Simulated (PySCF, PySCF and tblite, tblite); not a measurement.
# C5H5F2NO2: conformers and averaged spectra

Aim: find the conformers of C5H5F2NO2 (`COC(=O)CC(F)(F)C#N`), weigh them, and average their properties.

Programs: PySCF 2.14.0 with density-fitted response routines of our own, and tblite 0.8.0. All values are computed, except where a source is named. Atoms count from 0 throughout.

## 1. The starting structure

15 atoms, charge 0, multiplicity 1; geometry from: MMFF94s geometry.

Bonds of the start (Å): C0–H10 1.10, C0–H11 1.10, C0–H12 1.10, C0–O1 1.41, C2–C4 1.49, C2–O3 1.24, C4–C5 1.51, C4–H13 1.09, C4–H14 1.09, C5–C8 1.47, C5–F6 1.37, C5–F7 1.35, C8–N9 1.17, O1–C2 1.36.

## 2. GFN2-xTB relaxation, conformer 1

The job: settings as JSON, then the geometry in Å.

```
{"job": {"xc": "GFN2-xTB", "basis": "xTB", "kind": "relax"}, "charge": 0, "multiplicity": 1}
C     -2.726100    -0.299400     0.153500
O     -1.431700    -0.731300     0.520800
C     -0.405600    -0.090700    -0.108000
O     -0.564000     0.801700    -0.950500
C      0.896100    -0.628000     0.369500
C      2.041300     0.114800    -0.274900
F      3.200100    -0.487400     0.145800
F      2.038800    -0.045500    -1.617900
C      2.124200     1.537900     0.086700
N      2.171900     2.653700     0.421200
H     -2.909400    -0.477900    -0.913200
H     -3.467700    -0.880200     0.727800
H     -2.871900     0.763900     0.406900
H      0.951500    -0.547100     1.451200
H      0.948100    -1.676600     0.088400
```

Run with:

```bash
OMP_NUM_THREADS=1 python ens_run.py task.json out
```

This one command runs the whole study; its stages follow in the order run.

What it wrote:

```text
step      E/eV     max force
  0    -917.59931    3.210
  1    -917.36592   11.267
  2    -917.71819    2.269
  3    -917.69596    3.123
  4    -917.76716    0.375
  5    -917.77213    0.193
  6    -917.77787    0.353
  7    -917.78259    0.256
  8    -917.78411    0.087
  9    -917.78502    0.097
 10    -917.78579    0.142
 11    -917.78648    0.122
 12    -917.78706    0.084
 13    -917.78765    0.105
 14    -917.78843    0.147
 15    -917.78951    0.150
 16    -917.79071    0.091
 17    -917.79175    0.077
 18    -917.79259    0.076
 19    -917.79333    0.079
 20    -917.79407    0.092
 21    -917.79489    0.081
 22    -917.79571    0.074
 23    -917.79653    0.074
 24    -917.79747    0.088
 25    -917.79851    0.077
 26    -917.79936    0.065
 27    -917.79991    0.056
 28    -917.80035    0.053
 29    -917.80084    0.058
 30    -917.80142    0.058
 31    -917.80201    0.083
 32    -917.80261    0.092
 33    -917.80330    0.078
 34    -917.80406    0.069
 35    -917.80470    0.060
 36    -917.80517    0.055
 37    -917.80555    0.056
 38    -917.80589    0.117
 39    -917.80632    0.056
 40    -917.80671    0.038
 41    -917.80671    0.039
 42    -917.80682    0.032
 43    -917.80697    0.053
 44    -917.80701    0.033
 45    -917.80703    0.080
 46    -917.80710    0.036
 47    -917.80714    0.030
 48    -917.80717    0.025
 49    -917.80720    0.022
 50    -917.80723    0.015
 51    -917.80725    0.018
 52    -917.80727    0.016
 53    -917.80729    0.014
 54    -917.80730    0.013
 55    -917.80732    0.012
 56    -917.80734    0.015
 57    -917.80737    0.020
 58    -917.80740    0.020
 59    -917.80744    0.018
 60    -917.80747    0.019
 61    -917.80751    0.018
 62    -917.80755    0.020
 63    -917.80761    0.028
 64    -917.80768    0.033
 65    -917.80776    0.032
 66    -917.80785    0.030
 67    -917.80796    0.033
 68    -917.80809    0.028
 69    -917.80821    0.035
 70    -917.80832    0.035
 71    -917.80841    0.028
 72    -917.80850    0.021
 73    -917.80857    0.026
 74    -917.80866    0.032
 75    -917.80876    0.032
 76    -917.80887    0.032
 77    -917.80899    0.024
 78    -917.80909    0.027
 79    -917.80918    0.040
 80    -917.80925    0.031
 81    -917.80936    0.061
 82    -917.80944    0.049
 83    -917.80956    0.018
 84    -917.80961    0.022
 85    -917.80967    0.018
 86    -917.80970    0.012
 87    -917.80973    0.017
 88    -917.80976    0.021
 89    -917.80980    0.017
 90    -917.80983    0.019
 91    -917.80988    0.022
 92    -917.80995    0.029
 93    -917.81008    0.037
 94    -917.81024    0.042
 95    -917.81040    0.033
 96    -917.81051    0.028
 97    -917.81059    0.031
 98    -917.81065    0.030
 99    -917.81068    0.019
100    -917.81071    0.027
101    -917.81072    0.015
102    -917.81075    0.011
103    -917.81078    0.016
104    -917.81083    0.022
105    -917.81086    0.017
106    -917.81088    0.012
107    -917.81090    0.031
108    -917.81090    0.040
109    -917.81092    0.012
110    -917.81093    0.019
111    -917.81095    0.013
112    -917.81096    0.010
113    -917.81098    0.017
114    -917.81101    0.024
115    -917.81103    0.021
116    -917.81105    0.011
117    -917.81106    0.007
118    -917.81107    0.009
119    -917.81107    0.005
120    -917.81108    0.004
```

The energy fell by 0.212 eV, and the atoms moved 0.26 Å (root mean square).

GFN2-xTB relaxation, conformer 2:

The job: settings as JSON, then the geometry in Å.

```
{"job": {"xc": "GFN2-xTB", "basis": "xTB", "kind": "relax"}, "charge": 0, "multiplicity": 1}
C     -2.634700     0.478700    -0.387300
O     -1.302200     0.463700     0.085100
C     -0.564100    -0.614800    -0.324500
O     -0.993600    -1.505500    -1.047300
C      0.816700    -0.552400     0.213400
C      1.658100     0.191600    -0.794500
F      1.640400    -0.428100    -2.001700
F      1.178300     1.449000    -0.986000
C      3.062600     0.291200    -0.331900
N      4.145300     0.358200     0.066900
H     -3.196800    -0.393300    -0.024300
H     -3.130100     1.379600     0.002900
H     -2.663300     0.524200    -1.470000
H      0.813400    -0.064900     1.185700
H      1.165700    -1.569300     0.359500
```

What it wrote:

```text
step      E/eV     max force
  0    -917.58131    2.782
  1    -917.55260    6.213
  2    -917.67520    2.473
  3    -917.67715    2.528
  4    -917.72167    0.259
  5    -917.72644    0.220
  6    -917.73363    0.348
  7    -917.73666    0.168
  8    -917.73806    0.103
  9    -917.73946    0.138
 10    -917.74063    0.151
 11    -917.74143    0.088
 12    -917.74201    0.073
 13    -917.74268    0.129
 14    -917.74360    0.163
 15    -917.74455    0.127
 16    -917.74520    0.075
 17    -917.74554    0.047
 18    -917.74570    0.034
 19    -917.74570    0.034
 20    -917.74575    0.042
 21    -917.74582    0.029
 22    -917.74589    0.024
 23    -917.74593    0.079
 24    -917.74600    0.037
 25    -917.74607    0.047
 26    -917.74629    0.043
 27    -917.74642    0.041
 28    -917.74659    0.024
 29    -917.74668    0.024
 30    -917.74675    0.021
 31    -917.74683    0.025
 32    -917.74691    0.026
 33    -917.74697    0.022
 34    -917.74702    0.019
 35    -917.74708    0.021
 36    -917.74713    0.026
 37    -917.74719    0.023
 38    -917.74725    0.023
 39    -917.74731    0.025
 40    -917.74739    0.023
 41    -917.74746    0.031
 42    -917.74753    0.027
 43    -917.74759    0.016
 44    -917.74762    0.016
 45    -917.74764    0.012
 46    -917.74766    0.014
 47    -917.74768    0.014
 48    -917.74770    0.015
 49    -917.74772    0.012
 50    -917.74774    0.012
 51    -917.74777    0.013
 52    -917.74780    0.017
 53    -917.74786    0.021
 54    -917.74790    0.016
 55    -917.74792    0.012
 56    -917.74793    0.012
 57    -917.74794    0.013
 58    -917.74796    0.014
 59    -917.74798    0.013
 60    -917.74800    0.012
 61    -917.74803    0.012
 62    -917.74805    0.015
 63    -917.74809    0.019
 64    -917.74813    0.017
 65    -917.74816    0.019
 66    -917.74819    0.015
 67    -917.74823    0.017
 68    -917.74826    0.014
 69    -917.74829    0.014
 70    -917.74832    0.019
 71    -917.74836    0.023
 72    -917.74842    0.023
 73    -917.74848    0.018
 74    -917.74853    0.016
 75    -917.74856    0.010
 76    -917.74857    0.008
 77    -917.74858    0.006
 78    -917.74858    0.005
 79    -917.74859    0.004
 80    -917.74859    0.004
```

Gain 0.167 eV; displacement 0.09 Å root mean square.

GFN2-xTB relaxation, conformer 3:

The job: settings as JSON, then the geometry in Å.

```
{"job": {"xc": "GFN2-xTB", "basis": "xTB", "kind": "relax"}, "charge": 0, "multiplicity": 1}
C      2.802400     0.664900     0.116200
O      1.398500     0.952900    -0.073200
C      0.587800    -0.098200     0.250600
O      0.956100    -1.176000     0.637500
C     -0.840000     0.324000     0.024300
C     -1.784800    -0.805300     0.348100
F     -1.515300    -1.888100    -0.422900
F     -1.634100    -1.172300     1.653100
C     -3.173600    -0.403000     0.128000
N     -4.273300    -0.042900    -0.058000
H      3.000900     0.431900     1.163700
H      3.102300    -0.156800    -0.533600
H      3.353000     1.564300    -0.148200
H     -1.039200     1.193500     0.650900
H     -0.945100     0.619100    -1.034700
```

What it wrote:

```text
step      E/eV     max force
  0    -917.56152    3.981
  1    -917.15544   14.533
  2    -917.67010    1.031
  3    -917.67716    0.708
  4    -917.68393    0.311
  5    -917.68731    0.289
  6    -917.69194    0.197
  7    -917.69304    0.102
  8    -917.69392    0.085
  9    -917.69446    0.082
 10    -917.69490    0.058
 11    -917.69518    0.035
 12    -917.69518    0.035
 13    -917.69530    0.069
 14    -917.69561    0.080
 15    -917.69574    0.062
 16    -917.69592    0.082
 17    -917.69615    0.052
 18    -917.69637    0.041
 19    -917.69655    0.045
 20    -917.69674    0.047
 21    -917.69692    0.048
 22    -917.69714    0.047
 23    -917.69740    0.043
 24    -917.69763    0.041
 25    -917.69778    0.030
 26    -917.69789    0.030
 27    -917.69803    0.029
 28    -917.69821    0.041
 29    -917.69843    0.056
 30    -917.69865    0.051
 31    -917.69881    0.035
 32    -917.69889    0.020
 33    -917.69892    0.016
 34    -917.69894    0.012
 35    -917.69896    0.010
 36    -917.69897    0.010
 37    -917.69899    0.014
 38    -917.69901    0.017
 39    -917.69904    0.018
 40    -917.69907    0.014
 41    -917.69909    0.010
 42    -917.69910    0.007
 43    -917.69910    0.006
 44    -917.69911    0.005
 45    -917.69911    0.003
```

Gain 0.138 eV; displacement 0.05 Å root mean square.

## 3. Shieldings, conformer 1: KT2/pcSseg-1 in acetone

The job: settings as JSON, then the geometry in Å.

```
{"job": {"xc": "KT2", "basis": "pcSseg-1", "solvent": "acetone", "kind": "nmr", "pop": true}, "charge": 0, "multiplicity": 1}
C     -2.743313    -0.358664     0.026863
O     -1.427664    -0.827555     0.312996
C     -0.434492     0.028863     0.110870
O     -0.561069     1.153681    -0.285966
C      0.901699    -0.606195     0.472650
C      2.034129     0.065628    -0.302871
F      3.225932    -0.492886     0.059897
F      1.908949    -0.188514    -1.631578
C      2.102944     1.514066    -0.064320
N      2.230089     2.625420     0.154121
H     -2.916028    -0.375379    -1.050466
H     -3.425446    -1.038340     0.530649
H     -2.868000     0.661893     0.392154
H      1.082605    -0.481718     1.543119
H      0.885250    -1.672310     0.239112
```

What it wrote:

```text
coarse grid: 13936 points
cycle   1  E = -606.9097409683  dE =  1.644e+00  |g| = 1.364e+00  |ddm| = 3.565e+00
cycle   2  E = -605.5862013908  dE =  1.324e+00  |g| = 2.945e+00  |ddm| = 3.249e+00
cycle   3  E = -607.1799083461  dE = -1.594e+00  |g| = 5.016e-01  |ddm| = 2.586e+00
cycle   4  E = -607.2251581462  dE = -4.525e-02  |g| = 2.193e-01  |ddm| = 4.521e-01
cycle   5  E = -607.2337772061  dE = -8.619e-03  |g| = 7.330e-02  |ddm| = 1.787e-01
cycle   6  E = -607.2347643558  dE = -9.871e-04  |g| = 3.320e-02  |ddm| = 6.717e-02
cycle   7  E = -607.2349680379  dE = -2.037e-04  |g| = 1.118e-02  |ddm| = 2.719e-02
cycle   8  E = -607.2349934990  dE = -2.546e-05  |g| = 1.956e-03  |ddm| = 8.285e-03
cycle   9  E = -607.2349943177  dE = -8.187e-07  |g| = 4.809e-04  |ddm| = 2.085e-03
final grid: 139520 points
cycle  10  E = -607.3937585838  dE = -3.192e-04  |g| = 3.693e-02  |ddm| = 7.070e-02
cycle  11  E = -607.3932880546  dE =  4.705e-04  |g| = 6.590e-02  |ddm| = 7.126e-02
cycle  12  E = -607.3939726418  dE = -6.846e-04  |g| = 4.452e-03  |ddm| = 4.719e-02
cycle  13  E = -607.3939757440  dE = -3.102e-06  |g| = 2.069e-03  |ddm| = 4.324e-03
cycle  14  E = -607.3939764957  dE = -7.518e-07  |g| = 5.836e-04  |ddm| = 1.639e-03
cycle  15  E = -607.3939765603  dE = -6.454e-08  |g| = 2.307e-04  |ddm| = 5.394e-04
cycle  16  E = -607.3939765701  dE = -9.785e-09  |g| = 8.946e-05  |ddm| = 1.858e-04
cycle  17  E = -607.3939765716  dE = -1.569e-09  |g| = 2.761e-05  |ddm| = 7.478e-05
cycle  18  E = -607.3939765718  dE = -1.367e-10  |g| = 9.078e-06  |ddm| = 2.120e-05
converged SCF energy = -607.3939765718

GIAO shielding tensors (ppm)
atom      isotropic    diamagn.    paramagn.     s11        s22        s33       span
  0 C      131.434     245.523    -114.090     96.386    117.789    180.126     83.740
  1 O      127.622     401.852    -274.230    -47.114    209.108    220.874    267.988
  2 C       20.834     255.378    -234.544    -63.435     53.754     72.184    135.619
  3 O      -61.230     408.099    -469.329   -308.479   -171.688    296.478    604.957
  4 C      138.321     253.751    -115.431    117.948    130.925    166.090     48.142
  5 C       69.125     245.617    -176.492     46.520     75.111     85.745     39.225
  6 F      262.152     466.987    -204.836    140.432    313.523    332.500    192.068
  7 F      263.202     475.255    -212.053    159.022    303.120    327.462    168.440
  8 C       77.235     261.379    -184.144    -32.704    -27.784    292.193    324.897
  9 N      -15.270     340.366    -355.636   -153.489   -150.637    258.315    411.804
 10 H       27.723      28.888      -1.164     23.584     25.634     33.951     10.367
 11 H       27.547      27.460       0.087     23.819     25.817     33.006      9.186
 12 H       26.982      29.342      -2.360     23.408     25.342     32.195      8.787
 13 H       27.985      29.533      -1.548     24.895     27.793     31.266      6.371
 14 H       28.103      30.422      -2.319     24.116     28.724     31.469      7.353
```

Wall time 24 s (1 thread of Arm Neoverse V1, shared host); peak memory 0.91 GiB.

Key values: HOMO -7.18 eV, LUMO -1.58 eV; dipole 6.17 D.

## 4. Single-point energy, conformer 1: PBE0/def2-SVP in acetone

Changed since step 3:

```diff
@@ -1,2 +1,2 @@
-{"job": {"xc": "KT2", "basis": "pcSseg-1", "solvent": "acetone", "kind": "nmr", "pop": true}, "charge": 0, "multiplicity": 1}
+{"job": {"xc": "PBE0", "basis": "def2-SVP", "solvent": "acetone", "kind": "sp"}, "charge": 0, "multiplicity": 1}
 C     -2.743313    -0.358664     0.026863
```

What it wrote:

```text
coarse grid: 13936 points
cycle   1  E = -596.9795264335  dE =  1.662e+00  |g| = 1.163e+00  |ddm| = 4.409e+00
cycle   2  E = -596.4365437254  dE =  5.430e-01  |g| = 2.059e+00  |ddm| = 3.110e+00
cycle   3  E = -597.2235769117  dE = -7.870e-01  |g| = 2.571e-01  |ddm| = 2.091e+00
cycle   4  E = -597.2354160603  dE = -1.184e-02  |g| = 9.839e-02  |ddm| = 2.595e-01
cycle   5  E = -597.2371989361  dE = -1.783e-03  |g| = 2.893e-02  |ddm| = 8.264e-02
cycle   6  E = -597.2373594574  dE = -1.605e-04  |g| = 9.992e-03  |ddm| = 2.921e-02
cycle   7  E = -597.2373777141  dE = -1.826e-05  |g| = 3.169e-03  |ddm| = 9.682e-03
cycle   8  E = -597.2373796684  dE = -1.954e-06  |g| = 4.506e-04  |ddm| = 2.834e-03
final grid: 139520 points
cycle   9  E = -597.3297912756  dE = -2.872e-05  |g| = 1.214e-02  |ddm| = 3.537e-02
cycle  10  E = -597.3297591205  dE =  3.216e-05  |g| = 1.810e-02  |ddm| = 2.713e-02
cycle  11  E = -597.3298194540  dE = -6.033e-05  |g| = 1.470e-03  |ddm| = 1.674e-02
cycle  12  E = -597.3298198576  dE = -4.036e-07  |g| = 4.130e-04  |ddm| = 1.422e-03
cycle  13  E = -597.3298198861  dE = -2.843e-08  |g| = 1.530e-04  |ddm| = 4.550e-04
cycle  14  E = -597.3298198908  dE = -4.723e-09  |g| = 3.627e-05  |ddm| = 1.484e-04
cycle  15  E = -597.3298198910  dE = -1.976e-10  |g| = 1.945e-05  |ddm| = 3.932e-05
converged SCF energy = -597.3298198910
```

Run time: 10 s. Hardware: 1 thread of Arm Neoverse V1, shared host; peak memory 0.81 GiB.

Key values: HOMO -8.55 eV, LUMO -0.27 eV; dipole 6.09 D.

## 5. Shieldings, conformer 2: KT2/pcSseg-1 in acetone

The job: settings as JSON, then the geometry in Å.

```
{"job": {"xc": "KT2", "basis": "pcSseg-1", "solvent": "acetone", "kind": "nmr", "pop": false}, "charge": 0, "multiplicity": 1}
C     -2.638714     0.507428    -0.418166
O     -1.285515     0.430475     0.016896
C     -0.625894    -0.679892    -0.287180
O     -1.085388    -1.626313    -0.858300
C      0.821943    -0.587074     0.203387
C      1.665393     0.221050    -0.788953
F      1.644784    -0.348645    -2.021876
F      1.160114     1.472619    -0.954085
C      3.052448     0.314790    -0.311828
N      4.118710     0.376347     0.086610
H     -3.196987    -0.363603    -0.070241
H     -3.040799     1.421513     0.010004
H     -2.681549     0.544456    -1.507986
H      0.848679    -0.082659     1.170023
H      1.238361    -1.592503     0.277780
```

What it wrote:

```text
coarse grid: 13936 points
cycle   1  E = -606.9044108007  dE =  1.647e+00  |g| = 1.371e+00  |ddm| = 3.585e+00
cycle   2  E = -605.5105643884  dE =  1.394e+00  |g| = 2.992e+00  |ddm| = 3.165e+00
cycle   3  E = -607.1692143408  dE = -1.659e+00  |g| = 5.499e-01  |ddm| = 2.604e+00
cycle   4  E = -607.2247029581  dE = -5.549e-02  |g| = 2.228e-01  |ddm| = 4.891e-01
cycle   5  E = -607.2334970968  dE = -8.794e-03  |g| = 6.915e-02  |ddm| = 1.801e-01
cycle   6  E = -607.2344124454  dE = -9.153e-04  |g| = 2.927e-02  |ddm| = 6.360e-02
cycle   7  E = -607.2345652807  dE = -1.528e-04  |g| = 1.216e-02  |ddm| = 2.476e-02
cycle   8  E = -607.2345954187  dE = -3.014e-05  |g| = 2.064e-03  |ddm| = 8.858e-03
cycle   9  E = -607.2345963719  dE = -9.533e-07  |g| = 4.587e-04  |ddm| = 2.118e-03
final grid: 139520 points
cycle  10  E = -607.3907240099  dE = -2.927e-04  |g| = 3.763e-02  |ddm| = 7.346e-02
cycle  11  E = -607.3902450158  dE =  4.790e-04  |g| = 6.695e-02  |ddm| = 6.627e-02
cycle  12  E = -607.3909429665  dE = -6.980e-04  |g| = 5.172e-03  |ddm| = 4.333e-02
cycle  13  E = -607.3909473517  dE = -4.385e-06  |g| = 2.169e-03  |ddm| = 4.634e-03
cycle  14  E = -607.3909481829  dE = -8.312e-07  |g| = 4.774e-04  |ddm| = 1.577e-03
cycle  15  E = -607.3909482292  dE = -4.633e-08  |g| = 1.281e-04  |ddm| = 4.282e-04
cycle  16  E = -607.3909482324  dE = -3.198e-09  |g| = 4.324e-05  |ddm| = 1.153e-04
cycle  17  E = -607.3909482327  dE = -3.088e-10  |g| = 1.382e-05  |ddm| = 3.157e-05
converged SCF energy = -607.3909482327

GIAO shielding tensors (ppm)
atom      isotropic    diamagn.    paramagn.     s11        s22        s33       span
  0 C      130.633     243.893    -113.260     97.463    114.827    179.609     82.146
  1 O      121.954     403.746    -281.792    -53.165    200.992    218.036    271.202
  2 C       23.945     252.620    -228.675    -62.121     65.167     68.788    130.909
  3 O      -83.909     404.219    -488.128   -337.560   -187.304    273.137    610.697
  4 C      134.853     252.546    -117.693    121.162    130.579    152.817     31.655
  5 C       70.187     239.559    -169.372     43.606     77.250     89.704     46.099
  6 F      260.787     472.982    -212.195    148.954    305.419    327.989    179.035
  7 F      259.731     476.924    -217.193    146.689    303.120    329.384    182.695
  8 C       77.104     260.131    -183.027    -30.972    -29.583    291.868    322.839
  9 N      -10.377     339.735    -350.112   -152.163   -147.260    268.290    420.453
 10 H       27.317      27.833      -0.515     23.678     25.059     33.215      9.537
 11 H       27.507      27.863      -0.356     23.951     25.779     32.792      8.841
 12 H       27.633      28.233      -0.601     23.528     25.797     33.572     10.044
 13 H       27.977      31.135      -3.158     25.078     28.242     30.611      5.533
 14 H       28.315      29.857      -1.541     25.147     28.223     31.575      6.428
```

It took 21 s on 1 thread of Arm Neoverse V1, shared host; peak memory 1 GiB.

In short: HOMO -7.06 eV, LUMO -1.73 eV; dipole 4.02 D.

## 6. Single-point energy, conformer 2: PBE0/def2-SVP in acetone

Changed since step 5:

```diff
@@ -1,2 +1,2 @@
-{"job": {"xc": "KT2", "basis": "pcSseg-1", "solvent": "acetone", "kind": "nmr", "pop": false}, "charge": 0, "multiplicity": 1}
+{"job": {"xc": "PBE0", "basis": "def2-SVP", "solvent": "acetone", "kind": "sp"}, "charge": 0, "multiplicity": 1}
 C     -2.638714     0.507428    -0.418166
```

What it wrote:

```text
coarse grid: 13936 points
cycle   1  E = -596.9721987438  dE =  1.664e+00  |g| = 1.175e+00  |ddm| = 4.375e+00
cycle   2  E = -596.3923686313  dE =  5.798e-01  |g| = 2.106e+00  |ddm| = 2.931e+00
cycle   3  E = -597.2209310161  dE = -8.286e-01  |g| = 2.784e-01  |ddm| = 2.031e+00
cycle   4  E = -597.2349424181  dE = -1.401e-02  |g| = 9.901e-02  |ddm| = 2.735e-01
cycle   5  E = -597.2367307069  dE = -1.788e-03  |g| = 2.678e-02  |ddm| = 8.043e-02
cycle   6  E = -597.2368695146  dE = -1.388e-04  |g| = 9.631e-03  |ddm| = 2.804e-02
cycle   7  E = -597.2368864808  dE = -1.697e-05  |g| = 3.382e-03  |ddm| = 8.556e-03
cycle   8  E = -597.2368887074  dE = -2.227e-06  |g| = 4.916e-04  |ddm| = 2.887e-03
final grid: 139520 points
cycle   9  E = -597.3275250247  dE = -2.545e-05  |g| = 1.227e-02  |ddm| = 3.169e-02
cycle  10  E = -597.3274923214  dE =  3.270e-05  |g| = 1.827e-02  |ddm| = 2.464e-02
cycle  11  E = -597.3275540329  dE = -6.171e-05  |g| = 1.602e-03  |ddm| = 1.468e-02
cycle  12  E = -597.3275545117  dE = -4.788e-07  |g| = 4.283e-04  |ddm| = 1.437e-03
cycle  13  E = -597.3275545434  dE = -3.174e-08  |g| = 1.431e-04  |ddm| = 4.388e-04
cycle  14  E = -597.3275545474  dE = -4.008e-09  |g| = 4.454e-05  |ddm| = 1.396e-04
cycle  15  E = -597.3275545477  dE = -3.208e-10  |g| = 2.140e-05  |ddm| = 4.421e-05
converged SCF energy = -597.3275545477
```

Wall time 10 s (1 thread of Arm Neoverse V1, shared host); peak memory 0.81 GiB.

In short: HOMO -8.43 eV, LUMO -0.50 eV; dipole 3.86 D.

(Part 1 of 3 ends here.)
